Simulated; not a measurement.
# Ti12H4C8O4F4 sheet: relaxing cell and atoms and single point

Aim: for Ti12H4C8O4F4 sheet, 3 runs in a chain (relaxing cell and atoms and single point).

Method: DFT PBE, scalar-relativistic, plane waves, PAW, and further levels as typed in the inputs.

## Step 1: Starting point

Symmetry: C2, No. 5, monoclinic system. The conventional cell has a = 10.566 Å, b = 6.100 Å, c = 27.000 Å, α = 90.00°, β = 90.00°, γ = 90.00°. Ti (site symmetry 2) is surrounded by 6 C at 2.15 Å. C (site symmetry 1) has 6 Ti at 2.08 to 2.15 Å as nearest neighbours. Around Ti (site symmetry 1) lie 3 C at 2.08 Å and 2 O at 2.13 Å and 1 F at 2.14 Å. Around F (site symmetry 1) lie 3 Ti at 2.14 Å. Ti (site symmetry 1) is surrounded by 6 C at 2.15 Å. Only part of the 17 independent sites is listed.

Structure file:

```cif
data_structure
_symmetry_space_group_name_H-M 'C2'
_symmetry_Int_Tables_number 5
_cell_length_a 10.5655
_cell_length_b 6.1000
_cell_length_c 27.0000
_cell_angle_alpha 90.000
_cell_angle_beta 90.000
_cell_angle_gamma 90.000
_cell_volume 1740.14
loop_
_atom_site_label
_atom_site_type_symbol
_atom_site_symmetry_multiplicity
_atom_site_Wyckoff_symbol
_atom_site_fract_x
_atom_site_fract_y
_atom_site_fract_z
_atom_site_occupancy
Ti1 Ti 2 b 0.00000 0.00000 0.50000 1
C1 C 4 c 0.91667 0.25000 0.54556 1
Ti2 Ti 4 c 0.08333 0.25000 0.58630 1
F1 F 4 c 0.00000 0.00000 0.63148 1
Ti3 Ti 4 c 0.75000 0.25000 0.50000 1
C2 C 4 c 0.66667 0.50000 0.54556 1
C3 C 4 c 0.83333 0.50000 0.45444 1
Ti4 Ti 4 c 0.83333 0.50000 0.58630 1
Ti5 Ti 4 c 0.66667 0.50000 0.41370 1
F2 F 4 c 0.75000 0.25000 0.63148 1
O1 O 4 c 0.75000 0.25000 0.36926 1
H1 H 4 c 0.75000 0.25000 0.33333 1
Ti6 Ti 2 b 0.00000 0.50000 0.50000 1
C4 C 4 c 0.91667 0.75000 0.54556 1
Ti7 Ti 4 c 0.08333 0.75000 0.58630 1
O2 O 4 c 0.00000 0.50000 0.63074 1
H2 H 4 c 0.00000 0.50000 0.66667 1
```

## Step 2: Relaxing cell and atoms: Ti12H4C8O4F4 sheet, no spin

Input file input.yaml:

```yaml
crystal:
  lattice:
    - [6.1, 0.0, 0.0]
    - [-3.05, 5.2827549631, 0.0]
    - [0.0, 0.0, 27.0]
  atoms:
    - { symbol: Ti, position: [0.0, 0.0, 0.5] }
    - { symbol: C, position: [0.1666666667, 0.3333333333, 0.5455555556] }
    - { symbol: C, position: [0.3333333333, 0.1666666667, 0.4544444444] }
    - { symbol: Ti, position: [0.3333333333, 0.1666666667, 0.5862962963] }
    - { symbol: Ti, position: [0.1666666667, 0.3333333333, 0.4137037037] }
    - { symbol: F, position: [0.0, 0.0, 0.6314814815] }
    - { symbol: F, position: [0.0, 0.0, 0.3685185185] }
    - { symbol: Ti, position: [0.0, 0.5, 0.5] }
    - { symbol: C, position: [0.1666666667, 0.8333333333, 0.5455555556] }
    - { symbol: C, position: [0.3333333333, 0.6666666667, 0.4544444444] }
    - { symbol: Ti, position: [0.3333333333, 0.6666666667, 0.5862962963] }
    - { symbol: Ti, position: [0.1666666667, 0.8333333333, 0.4137037037] }
    - { symbol: F, position: [0.0, 0.5, 0.6314814815] }
    - { symbol: O, position: [0.0, 0.5, 0.3692592593] }
    - { symbol: H, position: [0.0, 0.5, 0.3333333333] }
    - { symbol: Ti, position: [0.5, 0.0, 0.5] }
    - { symbol: C, position: [0.6666666667, 0.3333333333, 0.5455555556] }
    - { symbol: C, position: [0.8333333333, 0.1666666667, 0.4544444444] }
    - { symbol: Ti, position: [0.8333333333, 0.1666666667, 0.5862962963] }
    - { symbol: Ti, position: [0.6666666667, 0.3333333333, 0.4137037037] }
    - { symbol: O, position: [0.5, 0.0, 0.6307407407] }
    - { symbol: H, position: [0.5, 0.0, 0.6666666667] }
    - { symbol: F, position: [0.5, 0.0, 0.3685185185] }
    - { symbol: Ti, position: [0.5, 0.5, 0.5] }
    - { symbol: C, position: [0.6666666667, 0.8333333333, 0.5455555556] }
    - { symbol: C, position: [0.8333333333, 0.6666666667, 0.4544444444] }
    - { symbol: Ti, position: [0.8333333333, 0.6666666667, 0.5862962963] }
    - { symbol: Ti, position: [0.6666666667, 0.8333333333, 0.4137037037] }
    - { symbol: O, position: [0.5, 0.5, 0.6307407407] }
    - { symbol: H, position: [0.5, 0.5, 0.6666666667] }
    - { symbol: O, position: [0.5, 0.5, 0.3692592593] }
    - { symbol: H, position: [0.5, 0.5, 0.3333333333] }
  periodic: [true, true, false]
scf:
  occupations: { method: gaussian, width: 0.05 }
  n_extra_bands: 6
output:
  forces: true
  stress: true
  write_density: true
  write_potential: true
  elf: true
  volumetric_format: npy
kpoints:
  mp_grid: { grid: [5, 5, 1] }
hamiltonian:
  xc: pbe
relax:
  f_tol: 0.02
  max_steps: 100
  cell: { stress_2d_tol: 0.1 }
```

The run is started by

```
$ dft run input.yaml --threads 8 --pin off --max-ram 24576MiB --backend cpu --events-out ev --progress --plain --runs-dir out
```

Standard output:

```text
Warning: crystal.periodic: the lattice vector that does not repeat stood 0.000° off the slab's normal, 27.000 Å along it as the deck builds it. The run solves the slab on a vector along the normal, 41.800 Å long, with every atom where it was (on the deck's vector they left 18.00 Å outside them, and the widest stretch free of ions among them is 1.23 Å). A fractional position that the run reports is one of the run's cell, which starts as this one, and not of the deck's: it goes into a deck with that cell's vectors. The slab on that cell runs as it stands in a deck that lists each atom with its symbol and moment, types crystal.periodic and leaves out crystal.checkpoint, crystal.saddle_side, crystal.structure_sha256, crystal.space_group, crystal.setting, crystal.reduce_to_primitive, crystal.supercell, crystal.defects and each atom's wyckoff. Where those keys changed the vectors of the plane, lay the indices of each lattice_plane and lattice_line anew on these rows. Along the normal they count this vector already. An outside_sphere can name other atoms there (type this run's as sites). In the order of the run's atom list the slab is: crystal.lattice: [[6.1, 0.0, 0.0], [-3.05, 5.2827549631, 0.0], [0.0, -0.0, 41.800000003600005]]; position: [0.0, 0.0, 0.32296650714921815]; position: [0.1666666667, 0.3333333333, 0.3523923444959662]; position: [0.3333333333, 0.1666666667, 0.2935406698024701]; position: [0.3333333333, 0.1666666667, 0.3787081339410681]; position: [0.1666666667, 0.3333333333, 0.26722488035736813]; position: [0.0, 0.0, 0.4078947368189373]; position: [0.0, 0.0, 0.23803827747949904]; position: [2.7755575615628914e-17, 0.5, 0.32296650714921815]; position: [0.1666666667, 0.8333333332999999, 0.3523923444959662]; position: [0.3333333333, 0.6666666667, 0.2935406698024701]; position: [0.3333333333, 0.6666666667, 0.3787081339410681]; position: [0.1666666667, 0.8333333332999999, 0.26722488035736813]; position: [2.7755575615628914e-17, 0.5, 0.4078947368189373]; position: [2.7755575615628914e-17, 0.5, 0.23851674641725687]; position: [2.7755575615628914e-17, 0.5, 0.21531100474461431]; position: [0.49999999999999994, 0.0, 0.32296650714921815]; position: [0.6666666666999999, 0.3333333333, 0.3523923444959662]; position: [0.8333333332999999, 0.1666666667, 0.2935406698024701]; position: [0.8333333332999999, 0.1666666667, 0.3787081339410681]; position: [0.6666666666999999, 0.3333333333, 0.26722488035736813]; position: [0.49999999999999994, 0.0, 0.40741626788117935]; position: [0.49999999999999994, 0.0, 0.4306220095538219]; position: [0.49999999999999994, 0.0, 0.23803827747949904]; position: [0.5, 0.5, 0.32296650714921815]; position: [0.6666666666999999, 0.8333333332999999, 0.3523923444959662]; position: [0.8333333332999999, 0.6666666667, 0.2935406698024701]; position: [0.8333333332999999, 0.6666666667, 0.3787081339410681]; position: [0.6666666666999999, 0.8333333332999999, 0.26722488035736813]; position: [0.5, 0.5, 0.40741626788117935]; position: [0.5, 0.5, 0.4306220095538219]; position: [0.5, 0.5, 0.23851674641725687]; position: [0.5, 0.5, 0.21531100474461431];
Warning: RAYON_NUM_THREADS=8 ignored (pool sized by the plan → 8); use --threads N
[... 93 lines left out ...]
  atom  17  C     -0.00075263    -0.00042199    -0.00022900
  atom  18  C     -0.00051209     0.00079498    -0.00043367
  atom  19  Ti    -0.00048059    -0.00037467    -0.00211226
  atom  20  Ti     0.00003409    -0.00032597     0.00363003
  atom  21  O      0.00061623     0.00023494     0.00202653
  atom  22  H      0.00015956    -0.00017734    -0.00057654
  atom  23  F     -0.00022219    -0.00015980    -0.00154389
  atom  24  Ti     0.00028995     0.00050221     0.00000000
  atom  25  C     -0.00067433    -0.00108049    -0.00122761
  atom  26  C     -0.00059856    -0.00112423     0.00122761
  atom  27  Ti    -0.00087674    -0.00048483    -0.00247034
  atom  28  Ti     0.00001849    -0.00100170     0.00247034
  atom  29  O      0.00061454     0.00042679     0.00201358
  atom  30  H      0.00010991     0.00024565    -0.00027452
  atom  31  O      0.00006234     0.00074560    -0.00201358
  atom  32  H      0.00015779     0.00021801     0.00027452
  max |Σ_I F_I| component: 4.47e-7 eV/Å
--- 2D stress c σ (N/m, compression-positive) ---
       -0.004220      -0.001476       0.000000
       -0.001476      -0.005924       0.000000
        0.000000       0.000000      -0.000000
  P = ½ c Tr σ = -0.0051 N/m
--- Band table (eV; the first three rows and the last of 9) ---
[... 4 lines left out ...]
  the weakly bound empty levels are not read free of the cell's end (no_gap_told)
--- Relaxed structure (6 steps of the walk, 6 accepted, 2 SCFs on fresh bases) ---
  F+E_penalty+E_count = -37598.49715496 eV   max|allowed force component| = 4.026e-3 eV/Å   (the final SCF, on the basis selected at the relaxed cell)
  cell:  # Å, volume = 1374.4534 Å³
    - [6.16300642209162, -0.0019914915256772597, 2.7937786617339805e-81]
    - [-3.083227893298468, 5.336324379455145, -1.1052484382234277e-81]
    - [1.9144253782033717e-80, 2.3076196792493775e-81, 41.800000003600005]
  atoms:
    - { symbol: Ti, position: [0.0002219005151238021, 0.00022190051512380212, 0.32296650714921815] }
    - { symbol: C, position: [0.16606059816593816, 0.3329133556096116, 0.35381023438535886] }
    - { symbol: C, position: [0.33291335560961155, 0.16606059816593813, 0.2921227799130774] }
    - { symbol: Ti, position: [0.3351033622654574, 0.1675186515751473, 0.3792416824997695] }
    - { symbol: Ti, position: [0.16751865157514728, 0.33510336226545756, 0.26669133179866666] }
    - { symbol: F, position: [-0.001426735502357964, -0.000769648863519656, 0.41027265088481735] }
    - { symbol: F, position: [-0.0007696488635196579, -0.0014267355023579661, 0.23566036341361898] }
    - { symbol: Ti, position: [-4.0479814733984654e-5, 0.49972888619332045, 0.32305064564676095] }
    - { symbol: C, position: [0.1661183234893498, 0.8330049954754912, 0.3538328964037357] }
    - { symbol: C, position: [0.33331685209792633, 0.6668772342441978, 0.29228212439862583] }
    - { symbol: Ti, position: [0.3351064168984439, 0.6675155701103151, 0.379254573662643] }
    - { symbol: Ti, position: [0.16560641248074848, 0.8312415515787455, 0.26687001996244575] }
    - { symbol: F, position: [-0.0014823514533864601, 0.49913571310554977, 0.4102750260630478] }
    - { symbol: O, position: [2.560431617187886e-5, 0.500039846007872, 0.2362186819475819] }
    - { symbol: H, position: [0.0013221149577071212, 0.5026691766872136, 0.2130468613742733] }
    - { symbol: Ti, position: [0.49972888619332034, -4.047981473402466e-5, 0.3228823686516753] }
    - { symbol: C, position: [0.6668772342441978, 0.33331685209792644, 0.3536508898998104] }
    - { symbol: C, position: [0.8330049954754911, 0.16611832348934985, 0.2921001178947006] }
    - { symbol: Ti, position: [0.8312415515787452, 0.16560641248074853, 0.37906299433599044] }
    - { symbol: Ti, position: [0.667515570110315, 0.335106416898444, 0.2666784406357932] }
    - { symbol: O, position: [0.5000398460078718, 2.5604316171876204e-5, 0.40971433235085425] }
    - { symbol: H, position: [0.5026691766872133, 0.0013221149577070975, 0.43288615292416305] }
    - { symbol: F, position: [0.49913571310554977, -0.0014823514533864259, 0.2356579882353885] }
    - { symbol: Ti, position: [0.4994789884265235, 0.4994789884265235, 0.32296650714921815] }
    - { symbol: C, position: [0.6669163205497631, 0.8334187005228175, 0.35367350192810015] }
    - { symbol: C, position: [0.8334187005228175, 0.6669163205497632, 0.2922595123703361] }
    - { symbol: Ti, position: [0.831248382947807, 0.6656316709824025, 0.37907928497091475] }
    - { symbol: Ti, position: [0.6656316709824026, 0.8312483829478075, 0.26685372932752144] }
    - { symbol: O, position: [0.49999069366994575, 0.4999210198885033, 0.409715613642298] }
    - { symbol: H, position: [0.502495706237781, 0.5010911666341228, 0.4328880851981607] }
    - { symbol: O, position: [0.4999210198885031, 0.4999906936699457, 0.23621740065613803] }
    - { symbol: H, position: [0.5010911666341227, 0.502495706237781, 0.21304492910027548] }
```

It took 2.3 min on 8 threads of Intel Xeon 6975P-C (Granite Rapids), shared host; peak memory 6.5 GiB.

Relaxation path:

```csv
step,energy from step 1 (eV/cell),largest force component (eV/Å),pressure (GPa),volume (Å³)
1,0.0000,1.0538,n/a,1347.00
2,-0.5426,0.4662,n/a,1355.55
3,-0.5900,0.1030,n/a,1381.29
4,-0.6079,0.0215,n/a,1373.78
5,-0.6084,0.0113,n/a,1373.39
6,-0.6314,0.0114,n/a,1373.39
7,-0.6308,0.0040,n/a,1374.45
8,-0.6314,0.0040,n/a,1374.45
```

Step 1 is the start. Steps 6, 8 each repeat the geometry before them on a plane-wave basis chosen anew, so the energy can jump there without any move.

|  | before | after | change |
| --- | --- | --- | --- |
| a (Å) | 6.100 | 6.163 | +1.0 % |
| b (Å) | 6.100 | 6.163 | +1.0 % |
| γ (°) | 120.00 | 120.04 | 0.0 % |
| shortest distance (Å) | 0.970 | 0.969 | -0.1 % |
| space group (0.01 Å) | C2 | C2 | same |

Forces and stress were held to the start's 2 operations: a distortion of lower symmetry was not tested.

Density in a lattice plane of the grid's cell (edges 6.16 and 41.80 Å, at 0.499 of the third edge), which holds Ti and F and O and H.

Ten even steps from '0' (0.00 e/Å³) to '9' (4.89 e/Å³):
```
000000
000000
000000
000000
000000
000000
000000
000000
000000
000000
000000
900700
000000
000000
400400
000000
000000
000000
000000
000000
```
Columns run along the first of these edges and rows up along the second, over one cell in 6 and 20 even steps from the bottom left corner. Atoms in the plane (fractional): Ti at (1.00, 0.32), F at (1.00, 0.41), O at (0.00, 0.24), H at (0.00, 0.21), Ti at (0.50, 0.32), O at (0.50, 0.41), H at (0.50, 0.43), O at (0.50, 0.24), H at (0.50, 0.21).

ELF in the same plane.

Ten even steps from '0' (0.00) to '9' (0.93):
```
000000
000000
000000
000000
000000
000000
000000
000000
000000
000000
100800
813831
066066
155155
811811
900900
000000
000000
000000
000000
```
Columns run along the first of these edges and rows up along the second, over one cell in 6 and 20 even steps from the bottom left corner. Atoms in the plane (fractional): Ti at (1.00, 0.32), F at (1.00, 0.41), O at (0.00, 0.24), H at (0.00, 0.21), Ti at (0.50, 0.32), O at (0.50, 0.41), H at (0.50, 0.43), O at (0.50, 0.24), H at (0.50, 0.21).

Both are smooth fields of the valence electrons: close to the nuclei they are not physical.

The highest ELF values outside the cores: 0.98 at H; 0.87 beside O, off the lines to its neighbours, 0.6 Å from O; 0.83 in the shell around F, 0.6 Å from F.

## Step 3: Single point: mesh 7×7×1

It takes the final geometry of step 2.

Input file input.yaml:

```yaml
crystal:
  lattice:
    - [6.1630064221, -0.0019914915, 0.0]
    - [-3.0832278933, 5.3363243795, 0.0]
    - [0.0, 0.0, 41.8000000036]
  atoms:
    - { symbol: Ti, position: [0.0002219005, 0.0002219005, 0.3229665071] }
    - { symbol: C, position: [0.1660605982, 0.3329133556, 0.3538102344] }
    - { symbol: C, position: [0.3329133556, 0.1660605982, 0.2921227799] }
    - { symbol: Ti, position: [0.3351033623, 0.1675186516, 0.3792416825] }
    - { symbol: Ti, position: [0.1675186516, 0.3351033623, 0.2666913318] }
    - { symbol: F, position: [-0.0014267355, -0.0007696489, 0.4102726509] }
    - { symbol: F, position: [-0.0007696489, -0.0014267355, 0.2356603634] }
    - { symbol: Ti, position: [-4.04798e-05, 0.4997288862, 0.3230506456] }
    - { symbol: C, position: [0.1661183235, 0.8330049955, 0.3538328964] }
    - { symbol: C, position: [0.3333168521, 0.6668772342, 0.2922821244] }
    - { symbol: Ti, position: [0.3351064169, 0.6675155701, 0.3792545737] }
    - { symbol: Ti, position: [0.1656064125, 0.8312415516, 0.26687002] }
    - { symbol: F, position: [-0.0014823515, 0.4991357131, 0.4102750261] }
    - { symbol: O, position: [2.56043e-05, 0.500039846, 0.2362186819] }
    - { symbol: H, position: [0.001322115, 0.5026691767, 0.2130468614] }
    - { symbol: Ti, position: [0.4997288862, -4.04798e-05, 0.3228823687] }
    - { symbol: C, position: [0.6668772342, 0.3333168521, 0.3536508899] }
    - { symbol: C, position: [0.8330049955, 0.1661183235, 0.2921001179] }
    - { symbol: Ti, position: [0.8312415516, 0.1656064125, 0.3790629943] }
    - { symbol: Ti, position: [0.6675155701, 0.3351064169, 0.2666784406] }
    - { symbol: O, position: [0.500039846, 2.56043e-05, 0.4097143324] }
    - { symbol: H, position: [0.5026691767, 0.001322115, 0.4328861529] }
    - { symbol: F, position: [0.4991357131, -0.0014823515, 0.2356579882] }
    - { symbol: Ti, position: [0.4994789884, 0.4994789884, 0.3229665071] }
    - { symbol: C, position: [0.6669163205, 0.8334187005, 0.3536735019] }
    - { symbol: C, position: [0.8334187005, 0.6669163205, 0.2922595124] }
    - { symbol: Ti, position: [0.8312483829, 0.665631671, 0.379079285] }
    - { symbol: Ti, position: [0.665631671, 0.8312483829, 0.2668537293] }
    - { symbol: O, position: [0.4999906937, 0.4999210199, 0.4097156136] }
    - { symbol: H, position: [0.5024957062, 0.5010911666, 0.4328880852] }
    - { symbol: O, position: [0.4999210199, 0.4999906937, 0.2362174007] }
    - { symbol: H, position: [0.5010911666, 0.5024957062, 0.2130449291] }
  periodic: [true, true, false]
scf:
  occupations: { method: gaussian, width: 0.05 }
  n_extra_bands: 6
output:
  eigenvalues: true
kpoints:
  mp_grid: { grid: [7, 7, 1] }
hamiltonian:
  xc: pbe
```

The run is started by

```
$ dft run input.yaml --threads 8 --pin off --max-ram 24576MiB --backend cpu --events-out ev --progress --plain --runs-dir out
```

Standard output (excerpt; [...] marks lines left out):

```text
Warning: RAYON_NUM_THREADS=8 ignored (pool sized by the plan → 8); use --threads N
scf.n_extra_bands = 6 over 116 filled bands (N_el = 232.0): the run solves 122 bands
[...]
Pseudopotentials: kind: paw
Pseudopotential: Ti, paw, valence charge 12, recommended cutoff 420 eV (normal), Ti.paw
Pseudopotential: C, paw, valence charge 4, recommended cutoff 420 eV (normal), C.paw
Pseudopotential: F, paw, valence charge 7, recommended cutoff 420 eV (normal), F.paw
Pseudopotential: O, paw, valence charge 6, recommended cutoff 420 eV (normal), O.paw
Pseudopotential: H, paw, valence charge 1, recommended cutoff 420 eV (normal), H.paw
Functional definition: PBE
[...]
Crystal: 32 atoms, lattice volume = 1374.453 Å³
Basis set: ecut = 420 eV, 26865 PW (Γ)
Bands: 122, of which v1, the nominal top of the filled ones, is band 116 counted from 1 (115 counted from 0)
Symmetry: 2 space group operations
Space group: C2 (ITA 5), of the structure as read, at distance tolerance 1.1e-4 Å
k-points: 16 of 49 (time reversal used)
[...]
SCF iter   1: F=—  HF=-37598.591609 eV  |F-HF|=—  |Δ(HF+E_count)|=         —  Δρ=3.19e-3  dr2=7.99e-1  ethr=1.77e-3  ⟨swp⟩=9.1  Hψ=11457  notcnv=0
[...]
SCF iter  10: F=-37598.481723 eV  HF=-37598.481723 eV  |F-HF|=3.59e-8  |Δ(HF+E_count)|=   1.05e-7  Δρ=1.85e-6  dr2=7.66e-8  ethr=4.31e-11  ⟨swp⟩=17.9  Hψ=9808  notcnv=0
[...]
SCF converged after 10 iterations
Free energy (F): -37598.481723 eV
[...]
E sigma→0 (E₀):  -37598.478301 eV
Entropy (-TS):   -0.006844 eV (-0.214 meV/atom)
Fermi energy:    -2.217806 eV
[...]
--- Band table (eV; the first three rows and the last of 16) ---
[...]
```

Wall time 28 s (8 threads of Intel Xeon 6975P-C (Granite Rapids), shared host); peak memory 6.8 GiB.

## Step 4: Single point: r2SCAN

It takes the final geometry of step 2.

Changes to input.yaml since step 3:

```diff
@@ -47,2 +47,2 @@
 hamiltonian:
-  xc: pbe
+  xc: r2scan
```

The run is started by

```
$ dft run input.yaml --threads 8 --pin off --max-ram 24576MiB --backend cpu --events-out ev --progress --plain --runs-dir out
```

Standard output (excerpt; [...] marks lines left out):

```text
Warning: RAYON_NUM_THREADS=8 ignored (pool sized by the plan → 8); use --threads N
scf.n_extra_bands = 6 over 116 filled bands (N_el = 232.0): the run solves 122 bands
[...]
Pseudopotentials: kind: paw
Pseudopotential: Ti, paw, valence charge 12, recommended cutoff 500 eV (meta_gga), Ti.paw
Pseudopotential: C, paw, valence charge 4, recommended cutoff 500 eV (meta_gga), C.paw
Pseudopotential: F, paw, valence charge 7, recommended cutoff 500 eV (meta_gga), F.paw
Pseudopotential: O, paw, valence charge 6, recommended cutoff 500 eV (meta_gga), O.paw
Pseudopotential: H, paw, valence charge 1, recommended cutoff 500 eV (meta_gga), H.paw
Functional definition: r2SCAN
[...]
Crystal: 32 atoms, lattice volume = 1374.453 Å³
Basis set: ecut = 500 eV, 34993 PW (Γ), exchange–correlation on 180×180×1280 points (64 copies of the dense FFT grid, shifted against one another)
Bands: 122, of which v1, the nominal top of the filled ones, is band 116 counted from 1 (115 counted from 0)
Symmetry: 2 space group operations
Space group: C2 (ITA 5), of the structure as read, at distance tolerance 1.1e-4 Å
k-points: 16 of 49 (time reversal used)
[...]
SCF iter   1: F=—  HF=-37674.794409 eV  |F-HF|=—  |Δ(HF+E_count)|=         —  Δρ=7.99e-3  dr2=1.66e0  dr2_τ=1.91e0  ethr=1.77e-3  ⟨swp⟩=11.2  Hψ=12913  notcnv=0
[...]
SCF iter  10: F=-37675.262183 eV  HF=-37675.262183 eV  |F-HF|=4.76e-8  |Δ(HF+E_count)|=   1.50e-7  Δρ=1.24e-6  dr2=1.20e-8  dr2_τ=1.52e-9  ethr=4.31e-11  ⟨swp⟩=14.8  Hψ=7729  notcnv=0
[...]
SCF converged after 10 iterations
Free energy (F): -37675.262183 eV
[...]
E sigma→0 (E₀):  -37675.258273 eV
Entropy (-TS):   -0.007820 eV (-0.244 meV/atom)
Fermi energy:    -2.091365 eV
[...]
--- Band table (eV; the first three rows and the last of 16) ---
[...]
  ° read free of the cell's end (the report's vacuum.weakly_bound_levels)
```

Wall time 50 s (8 threads of Intel Xeon 6975P-C (Granite Rapids), shared host); peak memory 10 GiB.

## Step 5: Results

```
step   level  k mesh  energy (eV)  gap on the mesh (eV)     time
   2     PBE   5×5×1   -37598.491                  0.00  2.3 min
   3     PBE   7×7×1   -37598.478                  0.00     28 s
   4  r2SCAN   7×7×1   -37675.258                  0.00     50 s
```

Totals of different systems or levels have different zeros; only balanced differences at one level mean anything.

**Reading.** The final runs have no spin polarisation, so no magnetic state was tried and one may lie lower.
